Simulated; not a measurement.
# MgBr: a trial structure relaxed, part 2 of 3

Where does MgBr go from the start given, hexagonal BN type (P6_3/mmc, No. 194)?

DFT PBE, scalar-relativistic, plane waves, PAW. Earlier steps stand in the parts before.

## 4. A loose first relaxation

Input file input.yaml:

```yaml
crystal:
  lattice:
    - [4.9193823799, 0.0, 0.0]
    - [-2.45969119, 4.2603101119, 0.0]
    - [0.0, 0.0, 7.4000928731]
  atoms:
    - { symbol: Mg, position: [0.3333333333, 0.6666666667, 0.25] }
    - { symbol: Mg, position: [0.6666666667, 0.3333333333, 0.75] }
    - { symbol: Br, position: [0.3333333333, 0.6666666667, 0.75] }
    - { symbol: Br, position: [0.6666666667, 0.3333333333, 0.25] }
basis:
  ecutwfc: 420
kpoints:
  mp_grid: { grid: [6, 6, 4] }
hamiltonian:
  xc: pbe
scf:
  occupations: { method: gaussian, width: 0.1 }
  lower_state_search: "off"
output:
  forces: true
  stress: true
  eigenvalues: true
relax:
  adjacent_minimum: "off"
  f_tol: 0.04
  max_steps: 70
  cell: { stress_tol: 0.4 }
```

The run is started by

```
$ dft run input.yaml --threads 1 --pin off --max-ram 2560MiB --backend cpu --events-out ev --progress --plain --runs-dir out
```

The program printed:

```text
Warning: RAYON_NUM_THREADS=1 ignored (pool sized by the plan → 1); use --threads N
Engine: dft, aarch64-unknown-linux-gnu
Pseudopotentials: kind: paw
Pseudopotential: Mg, paw, valence charge 10, recommended cutoff 420 eV (normal), Mg.paw
Pseudopotential: Br, paw, valence charge 7, recommended cutoff 420 eV (normal), Br.paw
Functional definition: PBE
  parameter kappa = 0.804
  parameter beta = 0.06672455060314922
  exchange = pbe_x(kappa = kappa, mu = beta*pi^2/3)
  correlation = pbe_c(beta = beta)
Crystal: 4 atoms, lattice volume = 155.092 Å³
Basis set: ecut = 420 eV, 3007 PW (Γ), exchange–correlation on 72×72×100 points (8 copies of the dense FFT grid, shifted against one another)
Bands: 21, of which v1, the nominal top of the filled ones, is band 17 counted from 1 (16 counted from 0)
Symmetry: 24 space group operations
Space group: P63/mmc (ITA 194), of the structure as read, at distance tolerance 5.4e-5 Å
k-points: 21 of 144
Non-local potential: Mg, projectors of the file, l = 0: 3, l = 1: 2, l = 2: 1
Non-local potential: Br, projectors of the file, l = 0: 2, l = 1: 2, l = 2: 2
PAW form: soft (Blöchl's): semilocal exchange-correlation on the pseudo side does not see the compensation charge
PAW one-centre angular grid: Mg, 110 points (default); XC on 64 Gauss nodes
PAW one-centre angular grid: Br, 110 points (default); XC on 64 Gauss nodes
Initial density: superposition of atomic densities (neutral atoms: chi_scale 0, normalization atom), corrected by the library's trained network
Initial wavefunctions: pseudopotential atomic-orbital guess
Functional: x = pbe(κ = 0.804, μ = 0.2195149727645171), c = pbe(β = 0.06672455060314922)
SCF iter   1: F=—  HF=-9415.743505 eV  |F-HF|=—  |Δ(HF+E_count)|=         —  Δρ=1.13e-3  dr2=3.83e-3  ethr=1.77e-3  ⟨swp⟩=7.0  Hψ=2317  notcnv=0
preconditioner: auto → LDOS  [metal: Δε(μ)=0.085 eV  Ē_g=6.300 eV  σ=0.100 eV  W_gap=0.44  n_scr=22 (ndim 8)  ℏωp=11.2 eV  f_vac=0.095  D(μ)=4.34/eV (n_scr^D=34)  β→1.0]
SCF iter   2: F=—  HF=-9415.740654 eV  |F-HF|=—  |Δ(HF+E_count)|=   2.85e-3  Δρ=6.03e-4  dr2=8.35e-4  ethr=1.13e-5  ⟨swp⟩=2.3  Hψ=972  notcnv=0
SCF iter   3: F=—  HF=-9415.740690 eV  |F-HF|=—  |Δ(HF+E_count)|=   3.57e-5  Δρ=3.47e-4  dr2=2.67e-4  ethr=2.45e-6  ⟨swp⟩=2.1  Hψ=743  notcnv=0
SCF iter   4: F=—  HF=-9415.740590 eV  |F-HF|=—  |Δ(HF+E_count)|=   9.96e-5  Δρ=1.00e-4  dr2=3.01e-5  ethr=7.85e-7  ⟨swp⟩=2.0  Hψ=790  notcnv=0
SCF iter   5: F=—  HF=-9415.740544 eV  |F-HF|=—  |Δ(HF+E_count)|=   4.60e-5  Δρ=2.28e-5  dr2=1.49e-6  ethr=8.84e-8  ⟨swp⟩=2.0  Hψ=590  notcnv=0
SCF iter   6: F=-9415.740545 eV  HF=-9415.740545 eV  |F-HF|=5.10e-8  |Δ(HF+E_count)|=   9.03e-7  Δρ=4.60e-6  dr2=6.99e-8  ethr=2.94e-10  ⟨swp⟩=5.3  Hψ=2286  notcnv=0
SCF 1 converged in 6 iterations: F = -9415.740545 eV  dr2 = 6.99e-8
relax step   1: F+E_penalty+E_count = -9415.74054490 eV  Δ(F+E_penalty+E_count) = +0.000e0 eV  max|allowed force component| = 2.683e-16 eV/Å  Δτ_max = 0.0000 Å  P = -0.331 GPa  Ω = 155.092 Å³  (6 SCF iters, dr2 threshold 1.00e-7 eV, accepted)
Crystal: 4 atoms, lattice volume = 151.335 Å³
Basis set: ecut = 420 eV, 2983 PW (Γ), exchange–correlation on 72×72×100 points (8 copies of the dense FFT grid, shifted against one another)
Initial density: handed on by an earlier stage of this run
Initial wavefunctions: those handed on with the density
iter 1 solved again at ethr=5.51e-6 eV; its pass at ethr=3.10e-3 eV (dr2=1.87e-3 eV) is discarded
SCF iter   1: F=—  HF=-9415.752607 eV  |F-HF|=—  |Δ(HF+E_count)|=         —  Δρ=8.04e-4  dr2=1.77e-3  ethr=5.51e-6  ⟨swp⟩=2.3  Hψ=2773  notcnv=0
preconditioner: auto → LDOS  [metal: Δε(μ)=0.054 eV  Ē_g=6.361 eV  σ=0.100 eV  W_gap=0.29  n_scr=22 (ndim 8)  ℏωp=11.3 eV  f_vac=0.093  D(μ)=4.67/eV (n_scr^D=34)  β→1.0]
SCF iter   2: F=—  HF=-9415.751962 eV  |F-HF|=—  |Δ(HF+E_count)|=   6.45e-4  Δρ=3.43e-4  dr2=2.99e-4  ethr=5.20e-6  ⟨swp⟩=2.0  Hψ=756  notcnv=0
SCF iter   3: F=—  HF=-9415.751906 eV  |F-HF|=—  |Δ(HF+E_count)|=   5.58e-5  Δρ=2.05e-4  dr2=1.02e-4  ethr=8.80e-7  ⟨swp⟩=2.0  Hψ=609  notcnv=0
SCF iter   4: F=—  HF=-9415.751865 eV  |F-HF|=—  |Δ(HF+E_count)|=   4.18e-5  Δρ=5.16e-5  dr2=7.31e-6  ethr=2.99e-7  ⟨swp⟩=2.0  Hψ=795  notcnv=0
SCF iter   5: F=-9415.751866 eV  HF=-9415.751866 eV  |F-HF|=1.95e-7  |Δ(HF+E_count)|=   1.65e-6  Δρ=9.93e-6  dr2=2.49e-7  ethr=1.18e-9  ⟨swp⟩=5.1  Hψ=2325  notcnv=0
SCF 2 converged in 5 iterations: F = -9415.751866 eV  dr2 = 2.49e-7
relax step   2: F+E_penalty+E_count = -9415.75186635 eV  Δ(F+E_penalty+E_count) = -1.132e-2 eV  max|allowed force component| = 2.267e-16 eV/Å  Δτ_max = 0.0000 Å  P = -0.128 GPa  Ω = 151.335 Å³  energy of the carried Pulay correction = +1.333e-4 eV  (5 SCF iters, dr2 threshold 4.00e-7 eV, accepted)
Crystal: 4 atoms, lattice volume = 145.524 Å³
Basis set: ecut = 420 eV, 2861 PW (Γ), exchange–correlation on 72×72×100 points (8 copies of the dense FFT grid, shifted against one another)
iter 1 solved again at ethr=2.33e-5 eV; its pass at ethr=3.10e-3 eV (dr2=7.92e-3 eV) is discarded
SCF iter   1: F=—  HF=-9415.784519 eV  |F-HF|=—  |Δ(HF+E_count)|=         —  Δρ=1.85e-3  dr2=7.04e-3  ethr=2.33e-5  ⟨swp⟩=3.1  Hψ=2990  notcnv=0
preconditioner: auto → LDOS  [metal: Δε(μ)=0.038 eV  Ē_g=6.446 eV  σ=0.100 eV  W_gap=0.21  n_scr=22 (ndim 8)  ℏωp=11.5 eV  f_vac=0.090  D(μ)=5.25/eV (n_scr^D=40)  β→1.0]
SCF iter   2: F=—  HF=-9415.782603 eV  |F-HF|=—  |Δ(HF+E_count)|=   1.92e-3  Δρ=6.93e-4  dr2=1.37e-3  ethr=2.07e-5  ⟨swp⟩=2.0  Hψ=757  notcnv=0
SCF iter   3: F=—  HF=-9415.782456 eV  |F-HF|=—  |Δ(HF+E_count)|=   1.47e-4  Δρ=4.17e-4  dr2=4.64e-4  ethr=4.03e-6  ⟨swp⟩=2.8  Hψ=872  notcnv=0
SCF iter   4: F=—  HF=-9415.782300 eV  |F-HF|=—  |Δ(HF+E_count)|=   1.56e-4  Δρ=1.42e-4  dr2=4.69e-5  ethr=1.36e-6  ⟨swp⟩=2.0  Hψ=792  notcnv=0
SCF iter   5: F=—  HF=-9415.782322 eV  |F-HF|=—  |Δ(HF+E_count)|=   2.13e-5  Δρ=2.79e-5  dr2=1.28e-6  ethr=1.38e-7  ⟨swp⟩=3.0  Hψ=828  notcnv=0
SCF iter   6: F=-9415.782323 eV  HF=-9415.782323 eV  |F-HF|=5.64e-8  |Δ(HF+E_count)|=   1.61e-6  Δρ=5.62e-6  dr2=8.06e-8  ethr=1.18e-9  ⟨swp⟩=7.0  Hψ=2207  notcnv=0
SCF 3 converged in 6 iterations: F = -9415.782323 eV  dr2 = 8.06e-8
relax step   3: F+E_penalty+E_count = -9415.78232335 eV  Δ(F+E_penalty+E_count) = -3.046e-2 eV  max|allowed force component| = 2.220e-16 eV/Å  Δτ_max = 0.0000 Å  P = -0.013 GPa  Ω = 145.524 Å³  energy of the carried Pulay correction = +3.360e-4 eV  (6 SCF iters, dr2 threshold 4.00e-7 eV, accepted)
Crystal: 4 atoms, lattice volume = 140.468 Å³
Basis set: ecut = 420 eV, 2739 PW (Γ), exchange–correlation on 72×72×100 points (8 copies of the dense FFT grid, shifted against one another)
iter 1 solved again at ethr=2.49e-5 eV; its pass at ethr=3.10e-3 eV (dr2=8.47e-3 eV) is discarded
SCF iter   1: F=—  HF=-9415.825846 eV  |F-HF|=—  |Δ(HF+E_count)|=         —  Δρ=2.03e-3  dr2=7.53e-3  ethr=2.49e-5  ⟨swp⟩=2.9  Hψ=2924  notcnv=0
preconditioner: auto → LDOS  [metal: Δε(μ)=0.089 eV  Ē_g=6.574 eV  σ=0.100 eV  W_gap=0.40  n_scr=22 (ndim 8)  ℏωp=11.7 eV  f_vac=0.095  D(μ)=3.65/eV (n_scr^D=22)  β→1.0]
SCF iter   2: F=—  HF=-9415.823856 eV  |F-HF|=—  |Δ(HF+E_count)|=   1.99e-3  Δρ=6.16e-4  dr2=8.93e-4  ethr=2.21e-5  ⟨swp⟩=3.0  Hψ=787  notcnv=0
SCF iter   3: F=—  HF=-9415.823797 eV  |F-HF|=—  |Δ(HF+E_count)|=   5.88e-5  Δρ=3.26e-4  dr2=2.40e-4  ethr=2.63e-6  ⟨swp⟩=2.2  Hψ=666  notcnv=0
SCF iter   4: F=—  HF=-9415.823720 eV  |F-HF|=—  |Δ(HF+E_count)|=   7.78e-5  Δρ=1.08e-4  dr2=1.84e-5  ethr=7.05e-7  ⟨swp⟩=2.0  Hψ=789  notcnv=0
SCF iter   5: F=—  HF=-9415.823720 eV  |F-HF|=—  |Δ(HF+E_count)|=   4.08e-7  Δρ=2.24e-5  dr2=8.64e-7  ethr=5.41e-8  ⟨swp⟩=2.0  Hψ=800  notcnv=0
SCF iter   6: F=-9415.823721 eV  HF=-9415.823721 eV  |F-HF|=3.11e-8  |Δ(HF+E_count)|=   7.60e-7  Δρ=3.96e-6  dr2=3.66e-8  ethr=1.18e-9  ⟨swp⟩=6.9  Hψ=2120  notcnv=0
SCF 4 converged in 6 iterations: F = -9415.823721 eV  dr2 = 3.66e-8
relax step   4: F+E_penalty+E_count = -9415.82372086 eV  Δ(F+E_penalty+E_count) = -4.140e-2 eV  max|allowed force component| = 1.735e-16 eV/Å  Δτ_max = 0.0000 Å  P = +0.124 GPa  Ω = 140.468 Å³  energy of the carried Pulay correction = +5.164e-4 eV  (6 SCF iters, dr2 threshold 4.00e-7 eV, accepted)
Crystal: 4 atoms, lattice volume = 135.766 Å³
Basis set: ecut = 420 eV, 2679 PW (Γ), exchange–correlation on 72×72×100 points (8 copies of the dense FFT grid, shifted against one another)
iter 1 solved again at ethr=1.74e-5 eV; its pass at ethr=3.10e-3 eV (dr2=5.91e-3 eV) is discarded
SCF iter   1: F=—  HF=-9415.850396 eV  |F-HF|=—  |Δ(HF+E_count)|=         —  Δρ=1.92e-3  dr2=5.90e-3  ethr=1.74e-5  ⟨swp⟩=2.0  Hψ=2950  notcnv=0
preconditioner: auto → LDOS  [insulator: Δε(μ)=0.212 eV  Ē_g=6.694 eV  σ=0.100 eV  W_gap=0.54  n_scr=22 (ndim 8)  ℏωp=11.9 eV  f_vac=0.099  D(μ)=3.46/eV (n_scr^D=22)  ε∞_Penn≈4.2  β→1.0]
SCF iter   2: F=—  HF=-9415.848932 eV  |F-HF|=—  |Δ(HF+E_count)|=   1.46e-3  Δρ=5.81e-4  dr2=6.08e-4  ethr=1.73e-5  ⟨swp⟩=2.2  Hψ=712  notcnv=0
SCF iter   3: F=—  HF=-9415.848951 eV  |F-HF|=—  |Δ(HF+E_count)|=   1.94e-5  Δρ=2.97e-4  dr2=1.70e-4  ethr=1.79e-6  ⟨swp⟩=2.2  Hψ=712  notcnv=0
SCF iter   4: F=—  HF=-9415.848886 eV  |F-HF|=—  |Δ(HF+E_count)|=   6.57e-5  Δρ=9.10e-5  dr2=1.47e-5  ethr=4.99e-7  ⟨swp⟩=2.0  Hψ=791  notcnv=0
SCF iter   5: F=—  HF=-9415.848886 eV  |F-HF|=—  |Δ(HF+E_count)|=   4.20e-7  Δρ=1.89e-5  dr2=5.07e-7  ethr=4.32e-8  ⟨swp⟩=2.8  Hψ=802  notcnv=0
SCF iter   6: F=-9415.848887 eV  HF=-9415.848887 eV  |F-HF|=2.77e-8  |Δ(HF+E_count)|=   5.12e-7  Δρ=3.61e-6  dr2=2.40e-8  ethr=1.18e-9  ⟨swp⟩=6.8  Hψ=2100  notcnv=0
SCF 5 converged in 6 iterations: F = -9415.848887 eV  dr2 = 2.40e-8
relax step   5: F+E_penalty+E_count = -9415.84888668 eV  Δ(F+E_penalty+E_count) = -2.517e-2 eV  max|allowed force component| = 3.585e-16 eV/Å  Δτ_max = 0.0000 Å  P = +0.583 GPa  Ω = 135.766 Å³  energy of the carried Pulay correction = +6.888e-4 eV  (6 SCF iters, dr2 threshold 4.00e-7 eV, accepted)
Crystal: 4 atoms, lattice volume = 143.616 Å³
Basis set: ecut = 420 eV, 2835 PW (Γ), exchange–correlation on 72×72×100 points (8 copies of the dense FFT grid, shifted against one another)
iter 1 solved again at ethr=3.40e-5 eV; its pass at ethr=3.10e-3 eV (dr2=1.16e-2 eV) is discarded
SCF iter   1: F=—  HF=-9415.859646 eV  |F-HF|=—  |Δ(HF+E_count)|=         —  Δρ=2.14e-3  dr2=1.11e-2  ethr=3.40e-5  ⟨swp⟩=2.3  Hψ=2908  notcnv=0
preconditioner: auto → LDOS  [metal: Δε(μ)=0.135 eV  Ē_g=6.556 eV  σ=0.100 eV  W_gap=0.49  n_scr=22 (ndim 8)  ℏωp=11.6 eV  f_vac=0.122  D(μ)=3.43/eV (n_scr^D=22)  β→1.0]
SCF iter   2: F=—  HF=-9415.855731 eV  |F-HF|=—  |Δ(HF+E_count)|=   3.92e-3  Δρ=8.13e-4  dr2=1.49e-3  ethr=3.28e-5  ⟨swp⟩=2.1  Hψ=804  notcnv=0
SCF iter   3: F=—  HF=-9415.855566 eV  |F-HF|=—  |Δ(HF+E_count)|=   1.65e-4  Δρ=4.71e-4  dr2=3.69e-4  ethr=4.39e-6  ⟨swp⟩=2.2  Hψ=743  notcnv=0
SCF iter   4: F=—  HF=-9415.855369 eV  |F-HF|=—  |Δ(HF+E_count)|=   1.98e-4  Δρ=1.12e-4  dr2=2.71e-5  ethr=1.08e-6  ⟨swp⟩=2.0  Hψ=789  notcnv=0
SCF iter   5: F=—  HF=-9415.855380 eV  |F-HF|=—  |Δ(HF+E_count)|=   1.11e-5  Δρ=1.88e-5  dr2=7.81e-7  ethr=7.97e-8  ⟨swp⟩=2.0  Hψ=591  notcnv=0
SCF iter   6: F=-9415.855381 eV  HF=-9415.855381 eV  |F-HF|=1.32e-8  |Δ(HF+E_count)|=   7.35e-7  Δρ=3.62e-6  dr2=4.62e-8  ethr=1.18e-9  ⟨swp⟩=7.0  Hψ=2057  notcnv=0
SCF 6 converged in 6 iterations: F = -9415.855381 eV  dr2 = 4.62e-8
relax step   6: F+E_penalty+E_count = -9415.85538052 eV  Δ(F+E_penalty+E_count) = -6.494e-3 eV  max|allowed force component| = 3.238e-17 eV/Å  Δτ_max = 0.0000 Å  P = -0.363 GPa  Ω = 143.616 Å³  energy of the carried Pulay correction = +3.470e-4 eV  (6 SCF iters, dr2 threshold 4.00e-7 eV, accepted)
Crystal: 4 atoms, lattice volume = 140.450 Å³
Basis set: ecut = 420 eV, 2727 PW (Γ), exchange–correlation on 72×72×100 points (8 copies of the dense FFT grid, shifted against one another)
iter 1 solved again at ethr=4.75e-6 eV; its pass at ethr=3.10e-3 eV (dr2=1.61e-3 eV) is discarded
SCF iter   1: F=—  HF=-9415.860578 eV  |F-HF|=—  |Δ(HF+E_count)|=         —  Δρ=7.43e-4  dr2=1.61e-3  ethr=4.75e-6  ⟨swp⟩=2.8  Hψ=2714  notcnv=0
preconditioner: auto → LDOS  [insulator: Δε(μ)=0.160 eV  Ē_g=6.583 eV  σ=0.100 eV  W_gap=0.56  n_scr=22 (ndim 8)  ℏωp=11.7 eV  f_vac=0.115  D(μ)=3.58/eV (n_scr^D=22)  ε∞_Penn≈4.2  β→1.0]
SCF iter   2: F=—  HF=-9415.859938 eV  |F-HF|=—  |Δ(HF+E_count)|=   6.41e-4  Δρ=3.27e-4  dr2=2.39e-4  ethr=4.73e-6  ⟨swp⟩=2.0  Hψ=744  notcnv=0
SCF iter   3: F=—  HF=-9415.859916 eV  |F-HF|=—  |Δ(HF+E_count)|=   2.15e-5  Δρ=1.94e-4  dr2=5.92e-5  ethr=7.04e-7  ⟨swp⟩=2.3  Hψ=734  notcnv=0
SCF iter   4: F=—  HF=-9415.859883 eV  |F-HF|=—  |Δ(HF+E_count)|=   3.32e-5  Δρ=4.07e-5  dr2=3.17e-6  ethr=1.74e-7  ⟨swp⟩=2.0  Hψ=789  notcnv=0
SCF iter   5: F=-9415.859885 eV  HF=-9415.859885 eV  |F-HF|=7.08e-8  |Δ(HF+E_count)|=   2.05e-6  Δρ=6.17e-6  dr2=9.52e-8  ethr=1.18e-9  ⟨swp⟩=7.0  Hψ=2133  notcnv=0
SCF 7 converged in 5 iterations: F = -9415.859885 eV  dr2 = 9.52e-8
relax step   7: F+E_penalty+E_count = -9415.85988519 eV  Δ(F+E_penalty+E_count) = -4.505e-3 eV  max|allowed force component| = 2.151e-16 eV/Å  Δτ_max = 0.0000 Å  P = -0.008 GPa  Ω = 140.450 Å³  energy of the carried Pulay correction = +4.788e-4 eV  (5 SCF iters, dr2 threshold 4.00e-7 eV, accepted)
Basis set: ecut = 420 eV, 2727 PW (Γ), exchange–correlation on 72×72×90 points (8 copies of the dense FFT grid, shifted against one another)
Initial wavefunctions: pseudopotential atomic-orbital guess (no wavefunctions were taken with the density)
iter 1 solved again at ethr=7.75e-7 eV; its pass at ethr=3.10e-3 eV (dr2=2.63e-4 eV) is discarded
SCF iter   1: F=—  HF=-9415.859463 eV  |F-HF|=—  |Δ(HF+E_count)|=         —  Δρ=6.46e-5  dr2=5.64e-7  ethr=7.75e-7  ⟨swp⟩=3.1  Hψ=3325  notcnv=0
eigensolver tolerance schedule: the retry pair's looser diagonalisation over-reported the residual by 466.32 of it (diagonalisation noise at 0.13 of the residual, at the tolerance the schedule requests for it); recorded, not acted on — ethr = c·dr2/N_el stays at c = 1.0e-1
preconditioner: auto → LDOS  [insulator: Δε(μ)=0.162 eV  Ē_g=6.597 eV  σ=0.100 eV  W_gap=0.55  n_scr=22 (ndim 8)  ℏωp=11.7 eV  f_vac=0.114  D(μ)=3.52/eV (n_scr^D=22)  ε∞_Penn≈4.2  β→1.0]
SCF iter   2: F=—  HF=-9415.859575 eV  |F-HF|=—  |Δ(HF+E_count)|=   1.12e-4  Δρ=4.51e-6  dr2=2.26e-8  ethr=1.66e-9  ⟨swp⟩=2.7  Hψ=841  notcnv=0
SCF iter   3: F=—  HF=-9415.859575 eV  |F-HF|=—  |Δ(HF+E_count)|=   1.77e-8  Δρ=1.85e-6  dr2=6.48e-9  ethr=7.53e-12  ⟨swp⟩=7.5  Hψ=2308  notcnv=0
SCF iter   4: F=-9415.859575 eV  HF=-9415.859575 eV  |F-HF|=1.66e-10  |Δ(HF+E_count)|=   1.20e-9  Δρ=7.83e-7  dr2=1.41e-9  ethr=7.53e-12  ⟨swp⟩=4.1  Hψ=1442  notcnv=0
SCF 8 converged in 4 iterations: F = -9415.859575 eV  dr2 = 1.41e-9
relax step   8: F+E_penalty+E_count = -9415.85957475 eV  Δ(F+E_penalty+E_count) = +3.104e-4 eV  max|allowed force component| = 3.724e-16 eV/Å  Δτ_max = 0.0000 Å  P = -0.008 GPa  Ω = 140.450 Å³  stress off target by 7.23e-2 GPa  SCF on the basis re-selected at this cell (its energy is not comparable with the rows above)  (4 SCF iters)
basis re-selected at this cell: Δ(F+E_penalty+E_count) = +3.104e-4 eV, ΔP = -0.000 GPa vs the last step (what re-selecting the basis moved, of the pressure what is left beyond the Pulay correction that the steps carried, after the strain that the cell walked since its last selection, with what the two solves' SCF thresholds leave and, on support functions, any second-order correction that the steps lacked; it is no measure of the basis error at this ecutwfc). The dense FFT grid was sized anew with the basis: this SCF ran on 36×36×45 points, the steps before it on 36×36×50, so part of this shift can come from that change (see relax.cell in the input reference). This SCF's stress stands 7.23e-2 GPa from its target on what of the cell is left free (relax.cell.stress_tol is 4.00e-1 GPa) and its largest allowed force component is 3.72e-16 eV/Å (relax.f_tol is 4.00e-2 eV/Å): within both
SCF converged after 4 iterations
Free energy (F): -9415.859575 eV
Harris-Foulkes:  -9415.859575 eV  (|F-HF|=1.66e-10)
Internal energy: -9415.841982 eV  (E = F + TS)
E sigma→0 (E₀):  -9415.850778 eV
Entropy (-TS):   -0.017593 eV (-4.398 meV/atom)
Fermi energy:    4.237947 eV
--- Per-component energies (eV) ---
  E_band       = -834.493950
  E_kinetic    = 413.035936
  E_local      = -4292.459835  (includes V_loc(G=0)·N_el)
  E_nonlocal   = 334.945901
  E_hartree    = 1536.088953
  E_xc         = -582.784266
  E_vxc        = -276.547682  (∫ρ·V_xc dr)
  E_paw        = -5081.462047  (= ΣΔE_a)
  E_vpaw       = -85.645338  (= ΣTr[D̂ρ^β])
  E_aug_tail   = -0.000010  (compensation charges beyond the density's cutoff)
  E_ewald      = -1743.206614
  E_smearing   = -0.017593  (= −TS)
  E_closure    = -0.000000  (closes the sum)
  Σ components = -9415.859575   (vs F -9415.859575, Δ=0.00e0)
--- Forces (eV/Å), atoms counted from 1 ---
  atom   1  Mg     0.00000000     0.00000000     0.00000000
  atom   2  Mg    -0.00000000    -0.00000000     0.00000000
  atom   3  Br    -0.00000000     0.00000000     0.00000000
  atom   4  Br     0.00000000    -0.00000000     0.00000000
  max |Σ_I F_I| component: 8.33e-17 eV/Å
--- Stress (GPa, compression-positive) ---
       -0.047810       0.000000       0.000000
        0.000000      -0.047810       0.000000
        0.000000       0.000000       0.072303
  P = ⅓ Tr σ = -0.0078 GPa (-0.078 kbar)
--- Band table (eV; the first three rows and the last of 21) ---
  k-point 0: bands = ["-73.4938", "-73.4938", "-40.2556", "-40.2556", "-40.2554", "-40.2554", "-40.2477", "-40.2472", "-12.8156", "-12.5379", "-1.9411", "-1.1320", "-1.1320", "-0.5430", "-0.5430", "-0.3470", "1.8896", "3.1362", "6.6576", "6.6576", "7.6481"]
  k-point 1: bands = ["-73.4938", "-73.4938", "-40.2556", "-40.2556", "-40.2555", "-40.2555", "-40.2477", "-40.2473", "-12.7745", "-12.5780", "-1.8647", "-1.0496", "-1.0496", "-0.8745", "-0.6326", "-0.6326", "2.6984", "3.5310", "6.5186", "6.5186", "7.2023"]
  k-point 2: bands = ["-73.4938", "-73.4938", "-40.2555", "-40.2555", "-40.2555", "-40.2555", "-40.2475", "-40.2475", "-12.6757", "-12.6757", "-1.5329", "-1.5329", "-0.8449", "-0.8449", "-0.8449", "-0.8449", "3.7955", "3.7955", "6.6409", "6.6409", "6.6409"]
  k-point 20: bands = ["-73.4938", "-73.4938", "-40.2556", "-40.2556", "-40.2556", "-40.2556", "-40.2475", "-40.2475", "-12.6408", "-12.6408", "-2.2009", "-2.2009", "-1.2302", "-1.2302", "-0.3589", "-0.3589", "5.6918", "5.6918", "5.7117", "5.7117", "6.5947"]
--- Relaxed structure (7 steps of the walk, 7 accepted, 1 SCFs on fresh bases) ---
  F+E_penalty+E_count = -9415.85957475 eV   max|allowed force component| = 3.724e-16 eV/Å   (the final SCF, on the basis selected at the relaxed cell)
  cell:  # Å, volume = 140.4505 Å³
    - [5.172840340358769, 3.0354777553618887e-11, 0.0]
    - [-2.5864201702056726, 4.479811144456459, 0.0]
    - [0.0, 0.0, 6.060862766436844]
  atoms:
    - { symbol: Mg, position: [0.33333333333333337, 0.6666666666666666, 0.25] }
    - { symbol: Mg, position: [0.6666666666666667, 0.3333333333333333, 0.7500000000000001] }
    - { symbol: Br, position: [0.33333333333333337, 0.6666666666666666, 0.7500000000000001] }
    - { symbol: Br, position: [0.6666666666666667, 0.3333333333333333, 0.25] }
```

Wall time 57 s (1 thread of Arm Neoverse N1, shared host); peak memory 0.39 GiB.

Step by step:

| step | energy from step 1 (eV/cell) | largest force component (eV/Å) | pressure (GPa) | volume (Å³) |
| --- | --- | --- | --- | --- |
| 1 | 0.0000 | 0.0000 | -0.33 | 155.09 |
| 2 | -0.0113 | 0.0000 | -0.13 | 151.33 |
| 3 | -0.0418 | 0.0000 | -0.01 | 145.52 |
| 4 | -0.0832 | 0.0000 | 0.12 | 140.47 |
| 5 | -0.1083 | 0.0000 | 0.58 | 135.77 |
| 6 | -0.1148 | 0.0000 | -0.36 | 143.62 |
| 7 | -0.1193 | 0.0000 | -0.01 | 140.45 |
| 8 | -0.1190 | 0.0000 | -0.01 | 140.45 |

Step 1 is the start. Step 8 repeats the geometry before it on a plane-wave basis chosen anew for that cell, so its energy need not be comparable with the rows above.

|  | before | after | change |
| --- | --- | --- | --- |
| a (Å) | 4.919 | 5.173 | +5.2 % |
| b (Å) | 4.919 | 5.173 | +5.2 % |
| c (Å) | 7.400 | 6.061 | -18.1 % |
| volume (Å³/atom) | 38.77 | 35.11 | -9.4 % |
| shortest distance (Å) | 2.840 | 2.987 | +5.2 % |
| space group (0.01 Å) | P6_3/mmc | P6_3/mmc | same |

The run keeps the 24 symmetry operations of the start, so it could not have lowered the symmetry.

[end of part 2 of 3]
